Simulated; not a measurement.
# 12 Cl2 in a periodic box: molecular dynamics

Purpose: to see how the packed molecules move, order and perhaps react. The start is relaxed first. Runs: 80 steps of 2 fs under a Langevin thermostat at 300 K; 120 steps of 2 fs under a Langevin thermostat at 300 K. The molecules were packed at random to 1.57 g/cm³.

All numbers below are computed with an electronic-structure code (DFT r2SCAN+D3(BJ), plane waves, PAW, scalar-relativistic, no spin polarisation).

## 1. The starting structure

The cell holds 24 atoms (Cl24): a = 9.655 Å, b = 9.655 Å, c = 9.655 Å, α = 90.00°, β = 90.00°, γ = 90.00°.

The coordinates stand in the first input below.

## 2. Relaxing the start

input.yaml reads:

```yaml
accuracy: low
crystal:
  lattice:
    - [9.654894, 0.0, 0.0]
    - [0.0, 9.654894, 0.0]
    - [0.0, 0.0, 9.654894]
  atoms:
    - { symbol: Cl, position: [0.0940676, 0.5244142, 0.6297579] }
    - { symbol: Cl, position: [0.0706414, 0.3211256, 0.5887068] }
    - { symbol: Cl, position: [0.5101192, 0.3793379, 1.0954016] }
    - { symbol: Cl, position: [0.4879183, 0.3859449, 0.88798] }
    - { symbol: Cl, position: [0.2681478, 0.7698461, 0.937097] }
    - { symbol: Cl, position: [0.2552559, 0.9684179, 0.8741422] }
    - { symbol: Cl, position: [0.7844174, 0.8026132, 0.9850895] }
    - { symbol: Cl, position: [0.8039837, 0.817188, 0.7778095] }
    - { symbol: Cl, position: [0.5609942, 0.3527701, 0.5037534] }
    - { symbol: Cl, position: [0.6372416, 0.5430879, 0.5428139] }
    - { symbol: Cl, position: [0.9081162, 0.616299, 0.2844423] }
    - { symbol: Cl, position: [0.8460717, 0.4231097, 0.333316] }
    - { symbol: Cl, position: [0.2937973, 0.9502871, 0.3905541] }
    - { symbol: Cl, position: [0.3274014, 0.7484071, 0.4314869] }
    - { symbol: Cl, position: [1.0103292, 0.1434057, 0.3299521] }
    - { symbol: Cl, position: [0.9870309, -0.0191015, 0.4588274] }
    - { symbol: Cl, position: [0.5969592, 0.8874855, 0.5419886] }
    - { symbol: Cl, position: [0.6146211, 0.8918445, 0.3340719] }
    - { symbol: Cl, position: [0.9028036, 0.4474835, 0.9913271] }
    - { symbol: Cl, position: [0.9872352, 0.2566961, 0.9969588] }
    - { symbol: Cl, position: [0.5646804, 0.0551688, 0.8317163] }
    - { symbol: Cl, position: [0.6663749, 0.1041967, 1.0072576] }
    - { symbol: Cl, position: [0.4826684, 0.6827926, 1.0925179] }
    - { symbol: Cl, position: [0.5561184, 0.6809429, 0.8971671] }
basis:
  ecutwfc: 500.0
kpoints:
  mp_grid: { grid: [1, 1, 1] }
hamiltonian:
  xc: r2scan
  dispersion: d3bj
scf:
  occupations: { method: fermi_dirac, width: 0.05 }
  lower_state_search: "off"
relax:
  f_tol: 0.3
  max_steps: 15
  adjacent_minimum: "off"
```

Launch:

```bash
$ dft run input.yaml --threads 2 --pin off --max-ram 5120MiB --backend cpu --events-out ev --progress --plain --runs-dir out
```

Output, shortened:

```text
Warning: the engine holds no damping parameters fitted to this dispersion correction and functional, so the run takes those fitted to r2scan beside the three-body term, which d3bj leaves out (hamiltonian.dispersion, under Limitations)
settings of this run that can trade accuracy for cost: accuracy: low. Do not mix this run's numbers with those of runs without the same settings; the input reference describes each key
Warning: RAYON_NUM_THREADS=2 ignored (pool sized by the plan → 2); use --threads N
[...]
Pseudopotentials: kind: paw
Pseudopotential: Cl, paw, valence charge 7, recommended cutoff 500 eV (meta_gga), Cl.paw
Functional definition: r2SCAN
[...]
Crystal: 24 atoms, lattice volume = 900.000 Å³
Basis set: ecut = 500 eV, 22887 PW (Γ), exchange–correlation on 216×216×216 points (27 copies of the dense FFT grid, shifted against one another)
[...]
Symmetry: 1 space group operations
Space group: P1 (ITA 1), of the structure as read, at distance tolerance 9.7e-5 Å
k-points: 1
[...]
SCF iter   1: F=-26003.739914 eV  HF=-26003.707257 eV  |F-HF|=3.27e-2  |Δ(HF+E_count)|=         —  Δρ=5.15e-3  dr2=2.16e-1  dr2_τ=4.48e-1  ethr=1.77e-3  ⟨swp⟩=7.0  Hψ=496  notcnv=0  defer=3
[...]
relax step   1: F+E_penalty+E_count = -26003.81762692 eV  Δ(F+E_penalty+E_count) = +0.000e0 eV  max|allowed force component| = 2.106e0 eV/Å  Δτ_max = 0.0000 Å  (6 SCF iters, dr2 threshold 1.00e-4 eV, accepted)
[...]
relax step   5: F+E_penalty+E_count = -26006.47156969 eV  Δ(F+E_penalty+E_count) = -3.217e-1 eV  max|allowed force component| = 6.543e-1 eV/Å  Δτ_max = 0.1955 Å  (6 SCF iters, dr2 threshold 1.00e-4 eV, accepted)
[...]
relax step   6: F+E_penalty+E_count = -26006.64261170 eV  Δ(F+E_penalty+E_count) = -1.710e-1 eV  max|allowed force component| = 4.826e-1 eV/Å  Δτ_max = 0.1952 Å  (6 SCF iters, dr2 threshold 1.00e-4 eV, accepted)
```

## 3. More of the same log: start relaxed

Output, continued:

```text
automatic band count: iteration 1 solves 98 bands in place of 108: the levels show a gap, and the empty bands left out lie too high to hold charge; the band table lists the bands solved (type scf.n_extra_bands for more)
preconditioner: auto → Resta (q_TF=auto, 2.063 Å⁻¹)  ε∞=3.7  [insulator: Δε(μ)=2.202 eV  Ē_g=9.752 eV  σ=0.050 eV  W_gap=1.00  n_scr=146 (ndim 8)  ℏωp=16.0 eV  f_vac=0.249  D(μ)=0.00/eV (n_scr^D=0)  ε∞_Penn≈3.7]
relax step   7: F+E_penalty+E_count = -26006.75848776 eV  Δ(F+E_penalty+E_count) = -1.159e-1 eV  max|allowed force component| = 5.045e-1 eV/Å  Δτ_max = 0.2000 Å  (6 SCF iters, dr2 threshold 1.00e-4 eV, accepted)
automatic band count: iteration 1 solves 98 bands in place of 108: the levels show a gap, and the empty bands left out lie too high to hold charge; the band table lists the bands solved (type scf.n_extra_bands for more)
preconditioner: auto → Resta (q_TF=auto, 2.063 Å⁻¹)  ε∞=3.7  [insulator: Δε(μ)=2.289 eV  Ē_g=9.725 eV  σ=0.050 eV  W_gap=1.00  n_scr=146 (ndim 8)  ℏωp=16.0 eV  f_vac=0.245  D(μ)=0.00/eV (n_scr^D=0)  ε∞_Penn≈3.7]
relax step   8: F+E_penalty+E_count = -26006.88216361 eV  Δ(F+E_penalty+E_count) = -1.237e-1 eV  max|allowed force component| = 4.935e-1 eV/Å  Δτ_max = 0.1916 Å  (6 SCF iters, dr2 threshold 1.00e-4 eV, accepted)
automatic band count: iteration 1 solves 99 bands in place of 108: the levels show a gap, and the empty bands left out lie too high to hold charge; the band table lists the bands solved (type scf.n_extra_bands for more)
preconditioner: auto → Resta (q_TF=auto, 2.063 Å⁻¹)  ε∞=3.6  [insulator: Δε(μ)=2.345 eV  Ē_g=9.953 eV  σ=0.050 eV  W_gap=1.00  n_scr=146 (ndim 8)  ℏωp=16.0 eV  f_vac=0.243  D(μ)=0.00/eV (n_scr^D=0)  ε∞_Penn≈3.6]
relax step   9: F+E_penalty+E_count = -26006.99798602 eV  Δ(F+E_penalty+E_count) = -1.158e-1 eV  max|allowed force component| = 4.262e-1 eV/Å  Δτ_max = 0.1932 Å  (6 SCF iters, dr2 threshold 1.00e-4 eV, accepted)
automatic band count: iteration 1 solves 99 bands in place of 108: the levels show a gap, and the empty bands left out lie too high to hold charge; the band table lists the bands solved (type scf.n_extra_bands for more)
preconditioner: auto → Resta (q_TF=auto, 2.063 Å⁻¹)  ε∞=3.6  [insulator: Δε(μ)=2.322 eV  Ē_g=9.963 eV  σ=0.050 eV  W_gap=1.00  n_scr=146 (ndim 8)  ℏωp=16.0 eV  f_vac=0.240  D(μ)=0.00/eV (n_scr^D=0)  ε∞_Penn≈3.6]
relax step  10: F+E_penalty+E_count = -26007.07454975 eV  Δ(F+E_penalty+E_count) = -7.656e-2 eV  max|allowed force component| = 4.966e-1 eV/Å  Δτ_max = 0.1934 Å  (6 SCF iters, dr2 threshold 1.00e-4 eV, accepted)
automatic band count: iteration 1 solves 99 bands in place of 108: the levels show a gap, and the empty bands left out lie too high to hold charge; the band table lists the bands solved (type scf.n_extra_bands for more)
preconditioner: auto → Resta (q_TF=auto, 2.063 Å⁻¹)  ε∞=3.6  [insulator: Δε(μ)=2.292 eV  Ē_g=9.967 eV  σ=0.050 eV  W_gap=1.00  n_scr=146 (ndim 8)  ℏωp=16.0 eV  f_vac=0.240  D(μ)=0.00/eV (n_scr^D=0)  ε∞_Penn≈3.6]
relax step  11: F+E_penalty+E_count = -26007.15330462 eV  Δ(F+E_penalty+E_count) = -7.875e-2 eV  max|allowed force component| = 5.198e-1 eV/Å  Δτ_max = 0.1965 Å  (6 SCF iters, dr2 threshold 1.00e-4 eV, accepted)
automatic band count: iteration 1 solves 98 bands in place of 108: the levels show a gap, and the empty bands left out lie too high to hold charge; the band table lists the bands solved (type scf.n_extra_bands for more)
preconditioner: auto → Resta (q_TF=auto, 2.063 Å⁻¹)  ε∞=3.7  [insulator: Δε(μ)=2.221 eV  Ē_g=9.717 eV  σ=0.050 eV  W_gap=1.00  n_scr=146 (ndim 8)  ℏωp=16.0 eV  f_vac=0.238  D(μ)=0.00/eV (n_scr^D=0)  ε∞_Penn≈3.7]
relax step  12: F+E_penalty+E_count = -26007.22075068 eV  Δ(F+E_penalty+E_count) = -6.745e-2 eV  max|allowed force component| = 4.603e-1 eV/Å  Δτ_max = 0.1952 Å  (6 SCF iters, dr2 threshold 1.00e-4 eV, accepted)
automatic band count: iteration 1 solves 98 bands in place of 108: the levels show a gap, and the empty bands left out lie too high to hold charge; the band table lists the bands solved (type scf.n_extra_bands for more)
preconditioner: auto → Resta (q_TF=auto, 2.063 Å⁻¹)  ε∞=3.7  [insulator: Δε(μ)=2.172 eV  Ē_g=9.704 eV  σ=0.050 eV  W_gap=1.00  n_scr=146 (ndim 8)  ℏωp=16.0 eV  f_vac=0.237  D(μ)=0.00/eV (n_scr^D=0)  ε∞_Penn≈3.7]
relax step  13: F+E_penalty+E_count = -26007.28335665 eV  Δ(F+E_penalty+E_count) = -6.261e-2 eV  max|allowed force component| = 4.108e-1 eV/Å  Δτ_max = 0.1954 Å  (6 SCF iters, dr2 threshold 1.00e-4 eV, accepted)
automatic band count: iteration 1 solves 97 bands in place of 108: the levels show a gap, and the empty bands left out lie too high to hold charge; the band table lists the bands solved (type scf.n_extra_bands for more)
preconditioner: auto → Resta (q_TF=auto, 2.063 Å⁻¹)  ε∞=3.9  [insulator: Δε(μ)=2.152 eV  Ē_g=9.395 eV  σ=0.050 eV  W_gap=1.00  n_scr=146 (ndim 8)  ℏωp=16.0 eV  f_vac=0.233  D(μ)=0.00/eV (n_scr^D=0)  ε∞_Penn≈3.9]
relax step  14: F+E_penalty+E_count = -26007.33090972 eV  Δ(F+E_penalty+E_count) = -4.755e-2 eV  max|allowed force component| = 2.996e-1 eV/Å  Δτ_max = 0.1959 Å  (6 SCF iters, dr2 threshold 1.00e-4 eV, accepted)
automatic band count: iteration 1 solves 97 bands in place of 108: the levels show a gap, and the empty bands left out lie too high to hold charge; the band table lists the bands solved (type scf.n_extra_bands for more)
preconditioner: auto → Resta (q_TF=auto, 2.063 Å⁻¹)  ε∞=3.9  [insulator: Δε(μ)=2.160 eV  Ē_g=9.421 eV  σ=0.050 eV  W_gap=1.00  n_scr=146 (ndim 8)  ℏωp=16.0 eV  f_vac=0.233  D(μ)=0.00/eV (n_scr^D=0)  ε∞_Penn≈3.9]
relax step  15: F+E_penalty+E_count = -26007.33091522 eV  Δ(F+E_penalty+E_count) = -5.498e-6 eV  max|allowed force component| = 2.999e-1 eV/Å  Δτ_max = 0.0000 Å  (4 SCF iters, accepted)
preconditioner: auto → Resta (q_TF=auto, 2.063 Å⁻¹)  ε∞=2.8  [insulator: Δε(μ)=2.159 eV  Ē_g=11.808 eV  σ=0.050 eV  W_gap=1.00  n_scr=146 (ndim 8)  ℏωp=16.0 eV  f_vac=0.233  D(μ)=0.00/eV (n_scr^D=0)  ε∞_Penn≈2.8]
Free energy (F): -26007.330915 eV
Harris-Foulkes:  -26007.330915 eV  (|F-HF|=1.73e-8)
Internal energy: -26007.330915 eV  (E = F + TS)
E sigma→0 (E₀):  -26007.330915 eV
Fermi energy:    -0.348354 eV
--- Per-component energies (eV) ---
  E_band       = -1280.383490
  E_kinetic    = 3818.136396
  E_local      = -8687.922431  (includes V_loc(G=0)·N_el)
  E_nonlocal   = 683.309235
  E_hartree    = 2903.069773
  E_xc         = -2466.977936
  E_vxc        = -3195.822442  (∫ρ·V_xc dr)
  E_paw        = -15988.162570  (= ΣΔE_a)
  E_vpaw       = 120.566746  (= ΣTr[D̂ρ^β])
  E_aug_tail   = 0.000896  (compensation charges beyond the density's cutoff)
  E_vtau       = 175.207287  (kinetic-family band-sum trace: ∫τ·v_τ [+ j·A + Jᵃ·Aᵃ] dr)
  E_ewald      = -6264.150503
[...]
  E_disp       = -1.360013  (pairwise vdW)
  E_core_change = -3.273763  (= ΣΔE_core)
  E_smearing   = -0.000000  (= −TS)
  E_closure    = -0.000000  (closes the sum)
  Σ components = -26007.330915   (vs F -26007.330915, Δ=0.00e0)
--- Forces (eV/Å), atoms counted from 1 ---
  atom   1  Cl     0.02418961    -0.04070966     0.00207376
  atom   2  Cl    -0.00362541     0.03771154    -0.00908304
  atom   3  Cl    -0.03286808    -0.03266863    -0.00063993
  atom   4  Cl    -0.02571622     0.00637202     0.04717569
  atom   5  Cl    -0.02099777     0.29544237     0.03874102
  atom   6  Cl     0.10728906    -0.27523624    -0.02334212
  atom   7  Cl    -0.03969847     0.02373925    -0.05340417
  atom   8  Cl    -0.03310951    -0.02633330     0.02918236
  atom   9  Cl     0.02253467     0.01182356    -0.00167831
  atom  10  Cl    -0.01108460    -0.01059229     0.00355476
  atom  11  Cl     0.04903847    -0.28360127     0.04586319
  atom  12  Cl    -0.04215328     0.29990532    -0.04236424
  atom  13  Cl     0.00182944     0.05418561    -0.06418229
  atom  14  Cl     0.01209691    -0.07444917     0.03829983
  atom  15  Cl    -0.01216488     0.02224236    -0.04611648
  atom  16  Cl     0.00909306    -0.02643047     0.04755589
  atom  17  Cl     0.00079578    -0.00827327     0.01022612
  atom  18  Cl    -0.03435693     0.01616073    -0.01463270
  atom  19  Cl     0.01211506    -0.13349356     0.01240846
  atom  20  Cl    -0.02590287     0.12432986    -0.01607906
  atom  21  Cl     0.04411158     0.02318075     0.26505534
  atom  22  Cl    -0.05609531    -0.04259011    -0.22995037
  atom  23  Cl     0.02508744    -0.02422488    -0.01226959
  atom  24  Cl     0.02965356     0.06368076    -0.02643286
  max |Σ_I F_I| component: 1.71e-4 eV/Å
--- Relaxed structure (15 steps of the walk, 15 accepted, 0 SCFs on fresh bases) ---
  F+E_penalty+E_count = -26007.33091522 eV   max|allowed force component| = 2.999e-1 eV/Å
  atoms:
    - { symbol: Cl, position: [0.18262587693253587, 0.5381170179916572, 0.6564783719569687] }
    - { symbol: Cl, position: [0.15357483898929478, 0.3332364365969142, 0.6403379500174056] }
    - { symbol: Cl, position: [0.37448206518048677, 0.34038139702839854, 1.1551492389916542] }
    - { symbol: Cl, position: [0.344412139851561, 0.3233514885823726, 0.9513714753195598] }
    - { symbol: Cl, position: [0.26757403788682804, 0.81357079241178, 0.8149260541019446] }
    - { symbol: Cl, position: [0.19217870359625575, 1.0076183866107047, 0.8314393467260652] }
    - { symbol: Cl, position: [0.9209486986334847, 0.7378822084410451, 0.9610537524680872] }
    - { symbol: Cl, position: [0.8975249748190292, 0.7782019776078825, 0.758819978614456] }
    - { symbol: Cl, position: [0.5370267305530808, 0.35851049204112057, 0.5477649042272096] }
    - { symbol: Cl, position: [0.5785076961489158, 0.5618344146991979, 0.5545234512585622] }
    - { symbol: Cl, position: [0.9028831407109599, 0.6692391971485895, 0.3003743632727106] }
    - { symbol: Cl, position: [0.9348362005401131, 0.4656408444324338, 0.33775928879271605] }
    - { symbol: Cl, position: [0.2593068485616127, 0.9457923279595596, 0.31822692948428655] }
    - { symbol: Cl, position: [0.2604119041526874, 0.763922820226968, 0.41583738421862004] }
    - { symbol: Cl, position: [0.9501077242472886, 0.14508828201518112, 0.3292786657507742] }
    - { symbol: Cl, position: [0.9530220997379647, 0.07100413049623408, 0.5229840332161809] }
    - { symbol: Cl, position: [0.6101201533640463, 0.8862472822300396, 0.538145479570762] }
    - { symbol: Cl, position: [0.63119389898437, 0.8990381214472271, 0.3320687625104253] }
    - { symbol: Cl, position: [0.9543293840107924, 0.4264587594679737, 0.9730561396387991] }
    - { symbol: Cl, position: [0.978572383437296, 0.22125302697311452, 1.0033670654409999] }
    - { symbol: Cl, position: [0.6130992199285568, 0.057867510073171355, 0.8159988053381407] }
    - { symbol: Cl, position: [0.6236854877622212, 0.07708010812088134, 1.0230958308080764] }
    - { symbol: Cl, position: [0.5381763264684076, 0.6878964981278246, 1.0792905464876903] }
    - { symbol: Cl, position: [0.5583944655022102, 0.624529979269728, 0.8827880817879042] }
settings of this run that can trade accuracy for cost: accuracy: low. Do not mix this run's numbers with those of runs without the same settings; the input reference describes each key
```

It took 4 min on 2 threads of Arm Neoverse V1, shared host; peak memory 1.2 GiB.

The steps of the relaxation:

| step | energy from step 1 (eV/cell) | largest force component (eV/Å) |
| --- | --- | --- |
| 1 | 0.0000 | 2.1057 |
| 2 | -1.1814 | 1.0387 |
| 3 | -1.8594 | 0.6417 |
| 4 | -2.3323 | 0.5653 |
| 5 | -2.6539 | 0.6543 |
| 6 | -2.8250 | 0.4826 |
| 7 | -2.9409 | 0.5045 |
| 8 | -3.0645 | 0.4935 |
| 9 | -3.1804 | 0.4262 |
| 10 | -3.2569 | 0.4966 |
| 11 | -3.3357 | 0.5198 |
| 12 | -3.4031 | 0.4603 |
| 13 | -3.4657 | 0.4108 |
| 14 | -3.5133 | 0.2996 |
| 15 | -3.5133 | 0.2999 |

Step 1 is the start. Step 15 solves the same geometry again.

The atom that moved most is Cl4, by 1.63 Å.

(Continued in part 2 of 3.)
